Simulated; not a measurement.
# CH₃AlSi with the probe Cu+: a probe moved round a molecule

A grid of calculations on CH₃AlSi (SMILES [CH]1=[SiH][AlH]1) with the probe Cu+, to see where the energy is lowest and how it rises around there.

Program: an electronic-structure code. Level of theory: RKS BHLYP-D4/def2-TZVP. These are calculated values, not measurements.

### 1 Where the work starts

SMILES `[CH]1=[SiH][AlH]1`, 6 atoms, charge 0, spin multiplicity 1.

Atoms are counted from 1 here; the program's logs count them from 0.

Bond lengths: C1–Si2 1.783 Å, C1–Al3 1.903 Å, C1–H4 1.104 Å, Si2–Al3 2.295 Å, Si2–H5 1.523 Å, Al3–H6 1.593 Å. Angles: Si2–C1–Al3 76.9°, Si2–C1–H4 138.2°, Al3–C1–H4 144.9°, C1–Si2–Al3 53.9°, C1–Si2–H5 125.8°, Al3–Si2–H5 179.7°, C1–Al3–Si2 49.2°, C1–Al3–H6 153.6°, Si2–Al3–H6 157.2°.

Coordinates:

```xyz
6
charge 0, multiplicity 1
C    -0.6340   -0.5557   -0.2496
Si    0.4316    0.7222   -0.8891
Al    0.3777   -0.0351    1.2764
H    -1.4258   -1.2291   -0.6218
H     0.4621    1.2191   -2.3286
H     0.7885   -0.1213    2.8126
```

This geometry comes from a loose relaxation at PBE in a small basis, which is not shown.

### 2 Geometry optimisation

Contents of input.yaml:

```yaml
crystal:
  periodic: [false, false, false]
  atoms:
    - { symbol: C, position_ang: [-0.633995, -0.555743, -0.249567] }
    - { symbol: Si, position_ang: [0.431552, 0.722153, -0.889085] }
    - { symbol: Al, position_ang: [0.377726, -0.035128, 1.276388] }
    - { symbol: H, position_ang: [-1.425829, -1.229105, -0.621768] }
    - { symbol: H, position_ang: [0.46206, 1.219139, -2.328596] }
    - { symbol: H, position_ang: [0.788476, -0.121315, 2.812629] }
basis:
  gaussian: { orbitals: def2-TZVP }
hamiltonian:
  xc: { name: BHLYP }
  dispersion: d4
output:
  forces: true
relax:
  f_tol: 0.003
  max_steps: 120
```

The run is started by

```console
> dft run input.yaml --threads 1 --pin off --max-ram 2560MiB --backend cpu --events-out ev --progress --plain --runs-dir out
```

Output, cut to the lines that bear on the results:

```text
Warning: RAYON_NUM_THREADS=1 ignored (pool sized by the plan → 1); use --threads N
[...]
Functional definition: BHLYP
[...]
923 factors; their error is unknown
[...]
mean field -15557.86783100 eV, -571.7410972876 hartree, gradient 1.8e-5 eV, S^2 0.000000; 0 other end points of the search recorded, 0 dependent functions left out
[...]
reference -15557.86799552 eV, -571.7411033337 hartree; 18, 18 occupied and 105, 105 virtual orbitals, 923 factors
relax step   1: F+E_penalty+E_count = -15558.05226960 eV  Δ(F+E_penalty+E_count) = +0.000e0 eV  max|allowed force component| = 6.982e-1 eV/Å  Δτ_max = 0.0000 Å  (27 SCF iters, accepted)
[...]
relax step   6: F+E_penalty+E_count = -15558.12309142 eV  Δ(F+E_penalty+E_count) = -2.173e-4 eV  max|allowed force component| = 4.029e-3 eV/Å  Δτ_max = 0.0055 Å  (34 SCF iters, accepted)
[...]
relax step   7: F+E_penalty+E_count = -15558.12309364 eV  Δ(F+E_penalty+E_count) = -2.219e-6 eV  max|allowed force component| = 1.060e-3 eV/Å  Δτ_max = 0.0006 Å  (20 SCF iters, accepted)
923 factors; their error is unknown
[...]
mean field -15557.93726321 eV, -571.7436488744 hartree, gradient 6.9e-5 eV, S^2 0.000000; 1 other end points of the search recorded, 0 dependent functions left out
[...]
reference -15557.93742652 eV, -571.7436548757 hartree; 18, 18 occupied and 105, 105 virtual orbitals, 923 factors
Total energy: -15558.12325695 eV, -571.7504840180 hartree
Atom 0 at    -0.621133    -0.543938    -0.245123 Å, force    -0.000886    -0.001060     0.000470 eV/Å
Atom 1 at     0.416744     0.704330    -0.881259 Å, force    -0.000113    -0.000519     0.000866 eV/Å
Atom 2 at     0.373665    -0.031217     1.252111 Å, force     0.000600     0.000758    -0.000164 eV/Å
Atom 3 at    -1.392482    -1.202345    -0.602315 Å, force     0.000213     0.000450    -0.000719 eV/Å
Atom 4 at     0.455259     1.197343    -2.281731 Å, force     0.000152     0.000247    -0.000081 eV/Å
Atom 5 at     0.767937    -0.124172     2.758318 Å, force     0.000034     0.000124    -0.000373 eV/Å
Dipole moment:     0.050907     0.021656     0.090685 e Å
```

Wall time 29 s (1 thread of Intel Xeon Platinum 8259CL at 2.50GHz (Skylake/Cascade Lake), shared host); peak memory 0.23 GiB.

Along the way:

| step | energy from step 1 (eV) | largest force component (eV/Å) |
| --- | --- | --- |
| 1 | 0.0000 | 0.6982 |
| 2 | -0.0621 | 0.3269 |
| 3 | -0.0706 | 0.0327 |
| 4 | -0.0706 | 0.0345 |
| 5 | -0.0699 | 0.0882 |
| 6 | -0.0708 | 0.0040 |
| 7 | -0.0708 | 0.0011 |

Distances of close pairs at the start and the end, largest changes first:

| bond | before (Å) | after (Å) | change (Å) |
| --- | --- | --- | --- |
| C1–Si2 | 1.783 | 1.744 | -0.039 |
| Si2–H5 | 1.523 | 1.485 | -0.038 |
| Si2–Al3 | 2.295 | 2.257 | -0.038 |
| C1–Al3 | 1.903 | 1.869 | -0.034 |
| Al3–H6 | 1.593 | 1.560 | -0.033 |
| C1–H4 | 1.104 | 1.075 | -0.029 |

### 3 The part Cu+ alone, at the geometry typed

Contents of input.yaml:

```yaml
crystal:
  periodic: [false, false, false]
  atoms:
    - { symbol: Cu, position_ang: [0.0, 0.0, 0.0] }
total_charge: 1
basis:
  gaussian: { orbitals: def2-TZVP }
hamiltonian:
  xc: { name: BHLYP }
```

The run is started by

```console
> dft run input.yaml --threads 1 --pin off --max-ram 2560MiB --backend cpu --events-out ev --progress --plain --runs-dir out
```

Output:

```text
Warning: RAYON_NUM_THREADS=1 ignored (pool sized by the plan → 1); use --threads N
Engine: dft, x86_64-unknown-linux-gnu
Functional definition: BHLYP
  parameter a = 0.5
  exchange = (1 - a)*b88_x + a*exact_x
  correlation = lyp_c
310 factors; integrals over basis functions are off by at most 1.3e-4 eV
mean field evaluation 1: about -44602.6665 eV, gradient 2.0e2 eV
mean field evaluation 2: about -44164.7055 eV, gradient 6.6e2 eV
mean field evaluation 4: about -44630.8828 eV, gradient 1.1e1 eV
mean field evaluation 8: about -44630.9573 eV, gradient 2.2e-1 eV
mean field -44630.95732257 eV, -1640.1574296549 hartree, gradient 5.5e-5 eV, S^2 0.000000; 0 other end points of the search recorded, 0 dependent functions left out
reference -44630.95742339 eV, -1640.1574333603 hartree; 14, 14 occupied and 31, 31 virtual orbitals, 310 factors
Total energy: -44630.95742339 eV, -1640.1574333603 hartree
```

Run time: 4 s. Hardware: 1 thread of Intel Xeon Platinum 8259CL at 2.50GHz (Skylake/Cascade Lake), shared host; peak memory 0.094 GiB.

### 4 Plan of the scan

The probe is moved over the molecule's main plane (x and y are the axes of that plane, centred on the molecule).

First coordinate, x of the probe's Cu atom: 11 values from −5.40 Å. Second coordinate, y of the probe's Cu atom: 11 values from −5.40 Å.

Nothing else is relaxed (molecule and probe rigid). Energies count from molecule and probe far apart, each relaxed in its own basis (no counterpoise correction). Points are written as (first, second).

The probe Cu+ moves over a plane: the molecule's main plane. The molecule is turned into the frame of its main axes, as the inputs below show.

Below, 2 of the grid's runs; all are launched alike.

### 5 Point (0.00 Å, 3.24 Å)

Contents of input.yaml:

```yaml
crystal:
  periodic: [false, false, false]
  atoms:
    - { symbol: C, position_ang: [-0.13828, -0.931084, 0.0] }
    - { symbol: Si, position_ang: [-1.056104, 0.551357, 0.0] }
    - { symbol: Al, position_ang: [1.194384, 0.379726, 0.0] }
    - { symbol: H, position_ang: [-0.327643, -1.989482, -2.1e-05] }
    - { symbol: H, position_ang: [-2.53589, 0.678238, -8.1e-05] }
    - { symbol: H, position_ang: [2.681025, 0.851581, 3.6e-05] }
    - { symbol: Cu, position_ang: [0.0, 3.24, 0.0] }
total_charge: 1
basis:
  gaussian: { orbitals: def2-TZVP }
hamiltonian:
  xc: { name: BHLYP }
  dispersion: d4
output:
  forces: true
```

The run is started by

```console
> dft run input.yaml --threads 1 --pin off --max-ram 2560MiB --backend cpu --events-out ev --progress --plain --runs-dir out
```

Output, cut to the lines that bear on the results:

```text
Warning: RAYON_NUM_THREADS=1 ignored (pool sized by the plan → 1); use --threads N
[...]
Functional definition: BHLYP
[...]
1491 factors; their error is unknown
[...]
mean field -60190.76435224 eV, -2211.9697911792 hartree, gradient 8.9e-5 eV, S^2 0.000000; 0 other end points of the search recorded, 0 dependent functions left out
[...]
reference -60190.76454009 eV, -2211.9697980827 hartree; 32, 32 occupied and 136, 136 virtual orbitals, 1491 factors
Total energy: -60191.08430962 eV, -2211.9815493963 hartree
Atom 0 at    -0.138280    -0.931084     0.000000 Å, force     0.149357     1.998109     0.000000 eV/Å
Atom 1 at    -1.056104     0.551357     0.000000 Å, force    -1.703407    -0.737533    -0.000118 eV/Å
Atom 2 at     1.194384     0.379726     0.000000 Å, force     1.700723    -0.885758     0.000055 eV/Å
Atom 3 at    -0.327643    -1.989482    -0.000021 Å, force    -0.040927     0.142696     0.000014 eV/Å
Atom 4 at    -2.535890     0.678238    -0.000081 Å, force     0.296035     0.291573     0.000062 eV/Å
Atom 5 at     2.681025     0.851581     0.000036 Å, force    -0.222551     0.157035    -0.000022 eV/Å
Atom 6 at     0.000000     3.240000     0.000000 Å, force    -0.179228    -0.966122     0.000009 eV/Å
Dipole moment:     0.053845     0.570532    -0.000010 e Å
```

Run time: 11 s. Hardware: 1 thread of Intel Xeon Platinum 8259CL at 2.50GHz (Skylake/Cascade Lake), shared host; peak memory 0.46 GiB.

Energy on the map's scale: −193 kJ/mol.

### 6 The run at (−3.24 Å, 3.24 Å)

input.yaml, as its differences from that of step 5:

```diff
@@ -9,3 +9,3 @@
     - { symbol: H, position_ang: [2.681025, 0.851581, 3.6e-05] }
-    - { symbol: Cu, position_ang: [0.0, 3.24, 0.0] }
+    - { symbol: Cu, position_ang: [-3.24, 3.24, 0.0] }
 total_charge: 1
```

The run is started by

```console
> dft run input.yaml --threads 1 --pin off --max-ram 2560MiB --backend cpu --events-out ev --progress --plain --runs-dir out
```

Output, cut to the lines that bear on the results:

```text
Warning: RAYON_NUM_THREADS=1 ignored (pool sized by the plan → 1); use --threads N
[...]
Functional definition: BHLYP
[...]
1491 factors; their error is unknown
[...]
mean field -60189.44104702 eV, -2211.9211606096 hartree, gradient 7.1e-5 eV, S^2 0.000000; 0 other end points of the search recorded, 0 dependent functions left out
[...]
reference -60189.44124591 eV, -2211.9211679185 hartree; 32, 32 occupied and 136, 136 virtual orbitals, 1491 factors
Total energy: -60189.71067705 eV, -2211.9310693304 hartree
Atom 0 at    -0.138280    -0.931084     0.000000 Å, force    -0.274152     0.435490     0.000014 eV/Å
Atom 1 at    -1.056104     0.551357     0.000000 Å, force     0.124043    -0.000551    -0.000039 eV/Å
Atom 2 at     1.194384     0.379726     0.000000 Å, force     0.729489    -0.168939     0.000056 eV/Å
Atom 3 at    -0.327643    -1.989482    -0.000021 Å, force    -0.042859     0.064921    -0.000014 eV/Å
Atom 4 at    -2.535890     0.678238    -0.000081 Å, force    -0.715724     0.191774     0.000010 eV/Å
Atom 5 at     2.681025     0.851581     0.000036 Å, force    -0.192959     0.053614    -0.000020 eV/Å
Atom 6 at    -3.240000     3.240000     0.000000 Å, force     0.372162    -0.576309    -0.000006 eV/Å
Dipole moment:    -0.942450     1.156777    -0.000010 e Å
```

It took 12 s on 1 thread of Intel Xeon Platinum 8259CL at 2.50GHz (Skylake/Cascade Lake), shared host; peak memory 0.44 GiB.

That is −61 kJ/mol from the zero.

### 7 Energy over the grid

97 points were computed, and 24 have no value (skipped by design, atoms too close, or no result). Energies in kJ/mol, from molecule and probe far apart, each relaxed in its own basis (no counterpoise correction):

| y of the probe's Cu atom (Å) ↓, x of the probe's Cu atom (Å) → | −5.40 | −4.32 | −3.24 | −2.16 | −1.08 | 0.00 | 1.08 | 2.16 | 3.24 | 4.32 | 5.40 |
| --- | --- | --- | --- | --- | --- | --- | --- | --- | --- | --- | --- |
| 5.40 | −4 | −6 | −11 | −18 | −25 | −27 | −21 | −14 | −8 | −5 | −4 |
| 4.32 | −7 | −11 | −24 | −48 | −74 | −81 | −62 | −38 | −22 | −12 | −7 |
| 3.24 | −16 | −32 | −61 | −111 | −169 | −193 | −143 | −99 | −72 | −40 | −17 |
| 2.16 | −32 | −81 | −122 | −60 | – | – | – | −49 | −115 | −101 | −36 |
| 1.08 | −49 | −126 | – | – | – | – | – | – | – | −133 | −51 |
| 0.00 | −49 | −127 | – | – | – | – | – | – | – | −125 | −45 |
| −1.08 | −34 | −83 | −144 | −94 | – | – | – | – | −110 | −67 | −25 |
| −2.16 | −20 | −40 | −81 | −151 | – | – | −77 | −135 | −64 | −28 | −11 |
| −3.24 | −12 | −20 | −39 | −86 | −83 | – | −121 | −69 | −30 | −12 | −6 |
| −4.32 | −8 | −11 | −20 | −38 | −58 | −63 | −48 | −26 | −12 | −6 | −4 |
| −5.40 | −7 | −8 | −11 | −17 | −22 | −23 | −18 | −11 | −6 | −4 | −3 |

On the same grid, charge on the probe (e):

| y of the probe's Cu atom (Å) ↓, x of the probe's Cu atom (Å) → | −5.40 | −4.32 | −3.24 | −2.16 | −1.08 | 0.00 | 1.08 | 2.16 | 3.24 | 4.32 | 5.40 |
| --- | --- | --- | --- | --- | --- | --- | --- | --- | --- | --- | --- |
| 5.40 | 0.92 | 0.93 | 0.92 | 0.90 | 0.88 | 0.87 | 0.89 | 0.91 | 0.92 | 0.93 | 0.92 |
| 4.32 | 0.93 | 0.96 | 0.92 | 0.86 | 0.80 | 0.79 | 0.82 | 0.88 | 0.93 | 0.96 | 0.93 |
| 3.24 | 0.92 | 0.92 | 0.88 | 0.74 | 0.61 | 0.57 | 0.64 | 0.76 | 0.85 | 0.92 | 0.94 |
| 2.16 | 0.90 | 0.82 | 0.64 | 0.72 | – | – | – | 0.69 | 0.58 | 0.79 | 0.91 |
| 1.08 | 0.87 | 0.68 | – | – | – | – | – | – | – | 0.63 | 0.89 |
| 0.00 | 0.87 | 0.70 | – | – | – | – | – | – | – | 0.68 | 0.89 |
| −1.08 | 0.89 | 0.82 | 0.66 | 0.59 | – | – | – | – | 0.63 | 0.83 | 0.91 |
| −2.16 | 0.92 | 0.91 | 0.88 | 0.66 | – | – | 0.66 | 0.68 | 0.84 | 0.90 | 0.92 |
| −3.24 | 0.93 | 0.95 | 0.95 | 0.84 | 0.69 | – | 0.74 | 0.88 | 0.93 | 0.93 | 0.93 |
| −4.32 | 0.93 | 0.95 | 0.94 | 0.91 | 0.86 | 0.85 | 0.90 | 0.95 | 0.96 | 0.93 | 0.92 |
| −5.40 | 0.92 | 0.93 | 0.93 | 0.92 | 0.91 | 0.92 | 0.93 | 0.94 | 0.94 | 0.92 | 0.91 |

### 8 What came out

| quantity | value |
| --- | --- |
| lowest point | (0.00 Å, 3.24 Å) [nearest 1 Si at 2.89 Å], −193 kJ/mol |
| highest computed point (blank points may lie higher) | (5.40 Å, −5.40 Å), 190 kJ/mol above the lowest |
| charge on the probe (e) | 0.57 at (0.00 Å, 3.24 Å) to 0.96 at (−4.32 Å, 4.32 Å); 0.57 at the lowest point |
| time for the whole task | 23 min on 1 thread, shared host |

**Reading.** The lowest computed point is at (0.00 Å, 3.24 Å) [nearest 1 Si at 2.89 Å], −193 kJ/mol from molecule and probe far apart, each relaxed in its own basis (no counterpoise correction). The grid is coarse, so the lowest point of the scanned range may lie between grid points; coordinates that were held can hide deeper minima. The highest computed point, (5.40 Å, −5.40 Å), lies 190 kJ/mol above the lowest. Between some neighbouring points the energy changes steeply, from close contacts of the rigid frames or a change of state; the map doesn't tell which. No counterpoise correction was made, so wells between separate parts tend to come out somewhat too deep.
